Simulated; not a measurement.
# RuCl2: what a guessed cell relaxes into, part 2 of 3

Where does this trial cell of RuCl2 go when cell and atoms are let free?

DFT PBE, scalar-relativistic, plane waves, PAW.

## Step 3: Final relaxation

Contents of input.yaml:

```yaml
crystal:
  lattice:
    - [0.0, 4.20153949, 4.20153949]
    - [4.20153949, 0.0, 4.20153949]
    - [4.20153949, 4.20153949, 0.0]
  atoms:
    - { symbol: Ru, position: [0.5, 0.5, 0.5], spin: 3.32 }
    - { symbol: Ru, position: [0.75, 0.75, 0.75], spin: 3.32 }
    - { symbol: Cl, position: [0.125, 0.125, 0.125], spin: -0.3 }
    - { symbol: Cl, position: [0.625, 0.125, 0.125], spin: -0.3 }
    - { symbol: Cl, position: [0.125, 0.125, 0.625], spin: -0.3 }
    - { symbol: Cl, position: [0.125, 0.625, 0.125], spin: -0.3 }
basis:
  ecutwfc: 420
kpoints:
  mp_grid: { grid: [8, 8, 8] }
hamiltonian:
  xc: pbe
scf:
  occupations: { method: gaussian, width: 0.1 }
output:
  forces: true
  stress: true
  eigenvalues: true
  populations: true
  write_density: true
  write_potential: true
  elf: true
  volumetric_format: npy
magnetization:
  spin_polarized: true
relax:
  adjacent_minimum: "off"
  f_tol: 0.01
  max_steps: 80
  cell: { stress_tol: 0.05 }
```

Launch:

```sh
dft run input.yaml --threads 1 --pin off --max-ram 2560MiB --backend cpu --events-out ev --progress --plain --runs-dir out
```

The program printed:

```text
Warning: RAYON_NUM_THREADS=1 ignored (pool sized by the plan → 1); use --threads N
Engine: dft, x86_64-unknown-linux-gnu
Pseudopotentials: kind: paw
Pseudopotential: Ru, paw, valence charge 16, recommended cutoff 420 eV (normal), Ru.paw
Pseudopotential: Cl, paw, valence charge 7, recommended cutoff 420 eV (normal), Cl.paw
Functional definition: PBE
  parameter kappa = 0.804
  parameter beta = 0.06672455060314922
  exchange = pbe_x(kappa = kappa, mu = beta*pi^2/3)
  correlation = pbe_c(beta = beta)
Crystal: 6 atoms, lattice volume = 148.339 Å³
Basis set: ecut = 420 eV, 2891 PW (Γ), exchange–correlation on 80×80×80 points (8 copies of the dense FFT grid, shifted against one another)
Bands: 41, of which v1, the nominal top of the filled ones, is band 30 counted from 1 (29 counted from 0)
Symmetry: 48 space group operations
Space group: Fd-3m (ITA 227), of the structure as read, at distance tolerance 5.3e-5 Å
Magnetic group: BNS 227.128 (UNI 1630), of the structure as read, at distance tolerance 5.3e-5 Å
k-points: 29 of 512
Non-local potential: Ru, projectors of the file, l = 0: 3, l = 1: 2, l = 2: 2, l = 3: 1
Non-local potential: Cl, projectors of the file, l = 0: 2, l = 1: 2, l = 2: 2
PAW form: soft (Blöchl's): semilocal exchange-correlation on the pseudo side does not see the compensation charge
PAW one-centre angular grid: Ru, 590 points (default); XC on 64 Gauss nodes
PAW one-centre angular grid: Cl, 110 points (default); XC on 64 Gauss nodes
Initial density: superposition of atomic densities (chi_scale 0.1, normalization cell, long waves kept (reshape's long-wave potential 0.03 eV rms))
Starting moments: Σ|m| = 7.84 μB on 6 of 6 sites
Initial wavefunctions: pseudopotential atomic-orbital guess
Functional: x = pbe(κ = 0.804, μ = 0.2195149727645171), c = pbe(β = 0.06672455060314922)
iter 1 solved again at ethr=6.65e-4 eV; its pass at ethr=3.10e-3 eV (dr2=3.99e-1 eV) is discarded
SCF iter   1: F=—  HF=-16065.317301 eV  |F-HF|=—  |Δ(HF+E_count)|=         —  Δρ=1.63e-2 (↑1.50e-2 ↓1.63e-2)  dr2=4.02e-1  dr2_m=1.83e-1  M=4.934 μB ∫|m|=7.013 μB  β_m=0.30  ethr=6.65e-4  ⟨swp⟩=1.5  Hψ=11400  notcnv=0
Mixer restart at iter 1: flushing history
preconditioner: auto → Kerker (q_TF=auto, 2.346 Å⁻¹)  [metal: Δε(μ)=0.011 eV  Ē_g=7.704 eV  σ=0.100 eV  W_gap=0.06  n_scr=26 (ndim 8)  ℏωp=20.2 eV  f_vac=0.000  D(μ)=9.82/eV (n_scr^D=112)]
spin=Collinear: Kerker preconditioning applied to the charge; magnetization (m = ρ↑ − ρ↓) channel mixes plain (no charge-response kernel on spin).
SCF iter   2: F=—  HF=-16065.343662 eV  |F-HF|=—  |Δ(HF+E_count)|=   2.64e-2  Δρ=1.52e-2 (↑1.07e-2 ↓1.52e-2)  dr2=1.58e-1  dr2_m=1.41e-1  M=4.995 μB ∫|m|=7.110 μB  β_m=0.65  ethr=6.65e-4  ⟨swp⟩=1.5  Hψ=2696  notcnv=0
SCF iter   3: F=—  HF=-16065.665754 eV  |F-HF|=—  |Δ(HF+E_count)|=         —  Δρ=1.01e-2 (↑3.99e-3 ↓1.01e-2)  dr2=2.29e-1  dr2_m=4.86e-2  M=5.221 μB ∫|m|=7.391 μB  β_m=0.65  ethr=2.63e-4  ⟨swp⟩=3.0  Hψ=4718  notcnv=0  defer=11
Mixer restart at iter 3: flushing history
SCF iter   4: F=—  HF=-16065.731577 eV  |F-HF|=—  |Δ(HF+E_count)|=   6.58e-2  Δρ=5.36e-3 (↑2.92e-3 ↓5.36e-3)  dr2=9.85e-2  dr2_m=1.37e-2  M=5.149 μB ∫|m|=7.442 μB  β_m=0.82  ethr=2.63e-4  ⟨swp⟩=2.2  Hψ=3429  notcnv=0  defer=122
SCF iter   5: F=—  HF=-16065.717771 eV  |F-HF|=—  |Δ(HF+E_count)|=   1.38e-2  Δρ=2.05e-3 (↑1.84e-3 ↓2.05e-3)  dr2=9.74e-3  dr2_m=3.11e-3  M=4.911 μB ∫|m|=7.495 μB  β_m=0.91  ethr=1.64e-4  ⟨swp⟩=2.3  Hψ=3857  notcnv=0  defer=199
SCF iter   6: F=—  HF=-16065.737160 eV  |F-HF|=—  |Δ(HF+E_count)|=   1.94e-2  Δρ=9.59e-4 (↑7.74e-4 ↓9.59e-4)  dr2=3.79e-3  dr2_m=5.32e-4  M=4.865 μB ∫|m|=7.483 μB  β_m=0.96  ethr=1.62e-5  ⟨swp⟩=2.0  Hψ=3942  notcnv=0  defer=198
SCF iter   7: F=—  HF=-16065.738028 eV  |F-HF|=—  |Δ(HF+E_count)|=   8.68e-4  Δρ=4.56e-4 (↑2.74e-4 ↓4.56e-4)  dr2=9.78e-4  dr2_m=3.43e-5  M=4.884 μB ∫|m|=7.490 μB  β_m=0.85  ethr=6.32e-6  ⟨swp⟩=2.4  Hψ=3755  notcnv=0  defer=198
SCF iter   8: F=—  HF=-16065.738126 eV  |F-HF|=—  |Δ(HF+E_count)|=   9.83e-5  Δρ=9.21e-5 (↑6.45e-5 ↓9.21e-5)  dr2=3.44e-5  dr2_m=1.20e-6  M=4.876 μB ∫|m|=7.491 μB  β_m=0.92  ethr=1.63e-6  ⟨swp⟩=2.0  Hψ=2860  notcnv=0  defer=198
SCF iter   9: F=—  HF=-16065.738131 eV  |F-HF|=—  |Δ(HF+E_count)|=   4.70e-6  Δρ=2.27e-5 (↑2.04e-5 ↓2.27e-5)  dr2=2.50e-6  dr2_m=7.42e-8  M=4.876 μB ∫|m|=7.492 μB  β_m=0.96  ethr=5.74e-8  ⟨swp⟩=2.4  Hψ=3791  notcnv=0  defer=198
SCF iter  10: F=—  HF=-16065.738131 eV  |F-HF|=—  |Δ(HF+E_count)|=   6.99e-7  Δρ=4.38e-6 (↑2.20e-6 ↓4.38e-6)  dr2=1.01e-7  dr2_m=4.96e-9  M=4.876 μB ∫|m|=7.492 μB  β_m=0.98  ethr=4.16e-9  ⟨swp⟩=2.4  Hψ=3971  notcnv=0  defer=198
SCF iter  11: F=—  HF=-16065.738131 eV  |F-HF|=—  |Δ(HF+E_count)|=   1.12e-8  Δρ=1.11e-6 (↑8.52e-7 ↓1.11e-6)  dr2=6.00e-9  dr2_m=2.89e-10  M=4.876 μB ∫|m|=7.492 μB  β_m=0.99  ethr=1.69e-10  ⟨swp⟩=2.2  Hψ=3899  notcnv=0  defer=198
SCF iter  12: F=-16065.738131 eV  HF=-16065.738131 eV  |F-HF|=5.95e-10  |Δ(HF+E_count)|=  5.48e-10  Δρ=4.04e-7 (↑2.85e-7 ↓4.04e-7)  dr2=8.81e-10  dr2_m=6.63e-11  M=4.876 μB ∫|m|=7.492 μB  ethr=1.00e-11  ⟨swp⟩=10.0  Hψ=13526  notcnv=0
SCF 1 converged in 12 iterations: F = -16065.738131 eV  dr2 = 8.81e-10
relax step   1: F+E_penalty+E_count = -16065.73813131 eV  Δ(F+E_penalty+E_count) = +0.000e0 eV  max|allowed force component| = 2.168e-19 eV/Å  Δτ_max = 0.0000 Å  P = -3.706 GPa  Ω = 148.339 Å³  (12 SCF iters, dr2 threshold 1.00e-7 eV, accepted)
[... 18 lines left out ...]
relax step   2: F+E_penalty+E_count = -16065.95823848 eV  Δ(F+E_penalty+E_count) = -2.201e-1 eV  max|allowed force component| = 1.320e-17 eV/Å  Δτ_max = 0.0000 Å  P = -1.652 GPa  Ω = 135.736 Å³  energy of the carried Pulay correction = +1.461e-3 eV  (9 SCF iters, dr2 threshold 6.00e-7 eV, accepted)
[... 16 lines left out ...]
relax step   3: F+E_penalty+E_count = -16065.99119554 eV  Δ(F+E_penalty+E_count) = -3.296e-2 eV  max|allowed force component| = 1.658e-17 eV/Å  Δτ_max = 0.0000 Å  P = +0.616 GPa  Ω = 127.068 Å³  energy of the carried Pulay correction = +2.545e-3 eV  (9 SCF iters, dr2 threshold 6.00e-7 eV, accepted)
[... 14 lines left out ...]
relax step   4: F+E_penalty+E_count = -16065.99476316 eV  Δ(F+E_penalty+E_count) = -3.568e-3 eV  max|allowed force component| = 1.735e-17 eV/Å  Δτ_max = 0.0000 Å  P = -0.054 GPa  Ω = 129.311 Å³  energy of the carried Pulay correction = +2.258e-3 eV  (7 SCF iters, dr2 threshold 6.00e-7 eV, accepted)
[... 12 lines left out ...]
relax step   5: F+E_penalty+E_count = -16065.99481966 eV  Δ(F+E_penalty+E_count) = -5.650e-5 eV  max|allowed force component| = 1.552e-17 eV/Å  Δτ_max = 0.0000 Å  P = -0.002 GPa  Ω = 129.126 Å³  energy of the carried Pulay correction = +2.281e-3 eV  (7 SCF iters, dr2 threshold 7.38e-9 eV, accepted)
[... 14 lines left out ...]
relax step   6: F+E_penalty+E_count = -16065.99214044 eV  Δ(F+E_penalty+E_count) = +2.679e-3 eV  max|allowed force component| = 1.571e-17 eV/Å  Δτ_max = 0.0000 Å  P = +0.002 GPa  Ω = 129.126 Å³  stress off target by 1.80e-3 GPa  SCF on the basis re-selected at this cell (its energy is not comparable with the rows above)  (9 SCF iters)
basis re-selected at this cell: Δ(F+E_penalty+E_count) = +2.679e-3 eV, ΔP = +0.004 GPa vs the last step (what re-selecting the basis moved, of the pressure what is left beyond the Pulay correction that the steps carried, after the strain that the cell walked since its last selection, with what the two solves' SCF thresholds leave and, on support functions, any second-order correction that the steps lacked; it is no measure of the basis error at this ecutwfc). This SCF's stress stands 1.80e-3 GPa from its target on what of the cell is left free (relax.cell.stress_tol is 5.00e-2 GPa) and its largest allowed force component is 1.57e-17 eV/Å (relax.f_tol is 1.00e-2 eV/Å): within both
SCF converged after 9 iterations
Magnetization: 4.9073 μB (32.4536 up, 27.5464 down)
Absolute magnetization: 7.1348 μB (∫|ρ↑−ρ↓|, with the PAW one-centre terms)
Spin contamination: 1.2779 ħ² per cell (⟨S²⟩ above its minimum at these occupations)
Per-site moments (μB) at R_I (Å): [(2.9088120363554237, 1.3721093650268243), (2.9088120363554246, 1.3721093650268241), (-0.25959552101674777, 1.1701387981678428), (-0.2595955210167479, 1.1701387981678426), (-0.25959552101674815, 1.1701387981678426), (-0.2595955210167478, 1.1701387981678426)]
Free energy (F): -16065.992140 eV
Harris-Foulkes:  -16065.992140 eV  (|F-HF|=2.36e-11)
Internal energy: -16065.969757 eV  (E = F + TS)
E sigma→0 (E₀):  -16065.980949 eV
Entropy (-TS):   -0.022383 eV (-3.731 meV/atom)
Fermi energy:    7.620802 eV
--- Per-component energies (eV) ---
  E_band       = -547.693299
  E_kinetic    = 1664.034437
  E_local      = -4873.354755  (includes V_loc(G=0)·N_el)
  E_nonlocal   = 818.673519
  E_hartree    = 1615.406966
  E_xc         = -797.082388
  E_vxc        = -949.253444  (∫ρ·V_xc dr)
  E_paw        = -9564.040572  (= ΣΔE_a)
  E_vpaw       = -438.606784  (= ΣTr[D̂ρ^β])
  E_aug_tail   = 0.000018  (compensation charges beyond the density's cutoff)
  E_ewald      = -4929.606983
  E_smearing   = -0.022383  (= −TS)
  E_closure    = 0.000000  (closes the sum)
  Σ components = -16065.992140   (vs F -16065.992140, Δ=0.00e0)
--- Forces (eV/Å), atoms counted from 1 ---
  atom   1  Ru    -0.00000000    -0.00000000    -0.00000000
  atom   2  Ru     0.00000000     0.00000000     0.00000000
  atom   3  Cl    -0.00000000    -0.00000000     0.00000000
  atom   4  Cl     0.00000000     0.00000000    -0.00000000
  atom   5  Cl    -0.00000000    -0.00000000    -0.00000000
  atom   6  Cl    -0.00000000     0.00000000     0.00000000
  max |Σ_I F_I| component: 1.73e-18 eV/Å
--- Stress (GPa, compression-positive) ---
        0.001804       0.000000       0.000000
        0.000000       0.001804       0.000000
        0.000000       0.000000       0.001804
  P = ⅓ Tr σ = 0.0018 GPa (0.018 kbar)
--- Band table (eV; the first three rows and the last of 58) ---
  k-point 0 ↑: bands = ["-65.7902", "-65.7873", "-35.8684", "-35.8684", "-35.8684", "-35.8519", "-35.8519", "-35.8519", "-8.5226", "-6.3064", "-6.3064", "-6.3064", "1.3902", "2.6554", "2.6554", "2.6554", "3.1037", "3.1037", "5.3794", "5.3794", "5.3794", "5.6981", "5.6981", "6.2600", "6.2708", "6.2708", "6.4242", "6.4242", "6.4242", "7.0393", "7.0393", "7.0393", "8.2231", "8.2231", "8.2231", "11.3052", "11.3052", "11.3052", "12.2185", "16.8552", "17.1943"]
[... 3 lines left out ...]
--- Relaxed structure (5 steps of the walk, 5 accepted, 1 SCFs on fresh bases) ---
  F+E_penalty+E_count = -16065.99214044 eV   max|allowed force component| = 1.571e-17 eV/Å   (the final SCF, on the basis selected at the relaxed cell)
  cell:  # Å, volume = 129.1265 Å³
    - [2.655897665170936e-33, 4.011699777522224, 4.011699777522224]
    - [4.011699777522224, 2.11464440062756e-33, 4.011699777522224]
    - [4.011699777522224, 4.011699777522224, 1.1560125299631868e-33]
  atoms:
    - { symbol: Ru, position: [0.5, 0.5, 0.5] }
    - { symbol: Ru, position: [0.75, 0.75, 0.75] }
    - { symbol: Cl, position: [0.125, 0.125, 0.125] }
    - { symbol: Cl, position: [0.6250000000000001, 0.125, 0.12499999999999994] }
    - { symbol: Cl, position: [0.125, 0.125, 0.6250000000000001] }
    - { symbol: Cl, position: [0.125, 0.6250000000000001, 0.12499999999999994] }
--- Löwdin populations: 6 sites ---
  site symbol       q [e]    m [muB]
     0     Ru     15.4040     2.9822
     1     Ru     15.4040     2.9822
     2     Cl      7.2334    -0.2651
     3     Cl      7.2334    -0.2651
     4     Cl      7.2334    -0.2651
     5     Cl      7.2334    -0.2651
  spilling = 0.004307 (of n_electrons = 60.000000)
```

It took 6.4 min on 1 thread of Intel Xeon at 2.50GHz (Skylake/Cascade Lake), shared host; peak memory 0.62 GiB.

The steps of the relaxation:

```csv
step,energy from step 1 (eV/cell),largest force component (eV/Å),pressure (GPa),volume (Å³)
1,0.0000,0.0000,-3.71,148.34
2,-0.2201,0.0000,-1.65,135.74
3,-0.2531,0.0000,0.62,127.07
4,-0.2566,0.0000,-0.05,129.31
5,-0.2567,0.0000,0.00,129.13
6,-0.2540,0.0000,0.00,129.13
```

Step 1 is the start. Step 6 repeats the geometry before it on a plane-wave basis chosen anew for that cell, so its energy need not be comparable with the rows above.

Lengths and angles in the start's conventional setting:

|  | before | after | change |
| --- | --- | --- | --- |
| a (Å) | 8.403 | 8.023 | -4.5 % |
| b (Å) | 8.403 | 8.023 | -4.5 % |
| c (Å) | 8.403 | 8.023 | -4.5 % |
| volume (Å³/atom) | 24.72 | 21.52 | -13.0 % |
| shortest distance (Å) | 2.971 | 2.837 | -4.5 % |
| space group (0.01 Å) | Fd-3m | Fd-3m | same |

The run keeps the 48 symmetry operations of the start, so it could not have lowered the symmetry.

Site by site:

```csv
atom,moment in the atom's sphere (μB),Löwdin electrons
Ru1,2.91,15.40
Ru2,2.91,15.40
Cl3,-0.26,7.23
Cl4,-0.26,7.23
Cl5,-0.26,7.23
Cl6,-0.26,7.23
```

The Löwdin counts miss 0.26 of the 60 electrons, which the atomic orbitals do not span, so they are no charges.

The maps below are laid out on this run's own conventional cell (a, b, c = 8.023, 8.023, 8.023 Å).

Density in a lattice plane of the grid's cell (edges 8.02 and 8.02 Å, at 0.125 of the third edge), which holds Cl.

Values in e/Å³, 12 rows by 12 columns:
```
0.41 0.08 0.07 0.07 0.09 0.17 0.25 0.13 0.07 0.44 1.72 1.63
0.42 0.07 0.13 0.25 0.17 0.09 0.07 0.07 0.08 0.44 1.76 1.72
0.13 0.07 0.25 0.58 0.25 0.07 0.13 0.44 0.44 0.20 0.44 0.44
0.07 0.09 0.17 0.25 0.13 0.07 0.43 1.72 1.75 0.44 0.08 0.07
0.25 0.17 0.09 0.07 0.07 0.08 0.41 1.63 1.72 0.44 0.07 0.13
0.57 0.25 0.07 0.13 0.42 0.41 0.19 0.41 0.43 0.13 0.07 0.25
0.25 0.13 0.07 0.44 1.72 1.63 0.41 0.08 0.07 0.07 0.09 0.17
0.07 0.07 0.08 0.44 1.76 1.72 0.42 0.07 0.13 0.25 0.17 0.09
0.13 0.44 0.44 0.20 0.44 0.44 0.13 0.07 0.25 0.58 0.25 0.07
0.43 1.72 1.75 0.44 0.08 0.07 0.07 0.09 0.17 0.25 0.13 0.07
0.41 1.63 1.72 0.44 0.07 0.13 0.25 0.17 0.09 0.07 0.07 0.08
0.19 0.41 0.43 0.13 0.07 0.25 0.57 0.25 0.07 0.13 0.42 0.41
```
Columns run along the first of these edges and rows up along the second, over one cell in 12 and 12 even steps from the bottom left corner. Atoms in the plane (fractional): Cl at (0.12, 0.12), Cl at (0.62, 0.62), Cl at (0.37, 0.38), Cl at (0.87, 0.87).

ELF in the same plane.

Ten even steps from ' ' (0.05) to '@' (0.87):
```
==  ..::::..    ....::::::::..    ::##@@@@@@@@@@
%%::          ..::::::::....      --%%@@%%++##@@
@@--      ....::::::::..          ::%%@@%%==##@@
##::    ..::::::::....    ..::::..  ==@@@@@@@@@@
--    ....::::::....    --**%%%%##--..--##%%%%**
    ....::::::::..    ::##@@@@@@@@@@==  ..::::..
  ..::::::::....      --@@@@##==%%@@%%::        
..::::::::..          ::%%@@##++%%@@%%--      ..
::::::....    ..::::..  ==@@@@@@@@@@##::    ..::
::::....    --##%%@@##--  --##@@%%##--    ....::
::::..    ::##@@@@@@@@@@==  ..::::..    ....::::
....      --%%@@%%++##@@%%::          ..::::::::
          ::%%@@%%==##@@@@--      ....::::::::..
  ..::::..  ==@@@@@@@@@@##::    ..::::::::....  
--**%%%%##--..--##%%%%**--    ....::::::....    
##@@@@@@@@@@==  ..::::..    ....::::::::..    ::
@@@@##==%%@@%%::          ..::::::::....      --
%%@@##++%%@@%%--      ....::::::::..          ::
==@@@@@@@@@@##::    ..::::::::....    ..::::..  
  --##@@%%##--    ....::::::....    --##%%@@##--
```
Columns run along the first of these edges and rows up along the second, over one cell in 24 and 20 even steps from the bottom left corner. Atoms in the plane (fractional): Cl at (0.12, 0.12), Cl at (0.62, 0.62), Cl at (0.37, 0.38), Cl at (0.87, 0.87).

Both are smooth fields of the valence electrons: close to the nuclei they are not physical.

Spin density (up less down) in a lattice plane of the grid's cell (edges 8.02 and 8.02 Å, at 0.125 of the third edge), which holds Cl.

Ten even steps from '0' (-0.14 e/Å³) to '9' (0.29 e/Å³):
```
233333333345754333333101
233333333333443333223200
233334433333333333210222
333345654333333333210123
333347974333333222322233
333345654333332101233333
333333443333222201233333
433333333333200232233334
754333333333210133333345
974333333222322233333347
754333333101233333333345
443333223200233333333333
333333210222233334433333
333333210123333345654333
333222322233333347974333
332101233333333345654333
222201233333333333443333
200232233334433333333333
210133333345754333333333
322233333347974333333222
```
Columns run along the first of these edges and rows up along the second, over one cell in 24 and 20 even steps from the bottom left corner. Atoms in the plane (fractional): Cl at (0.12, 0.12), Cl at (0.62, 0.62), Cl at (0.37, 0.38), Cl at (0.87, 0.87).

Outside the cores ELF peaks at 0.88 in the shell around Cl, 0.7 Å from Cl.

(Continued in part 3 of 3.)
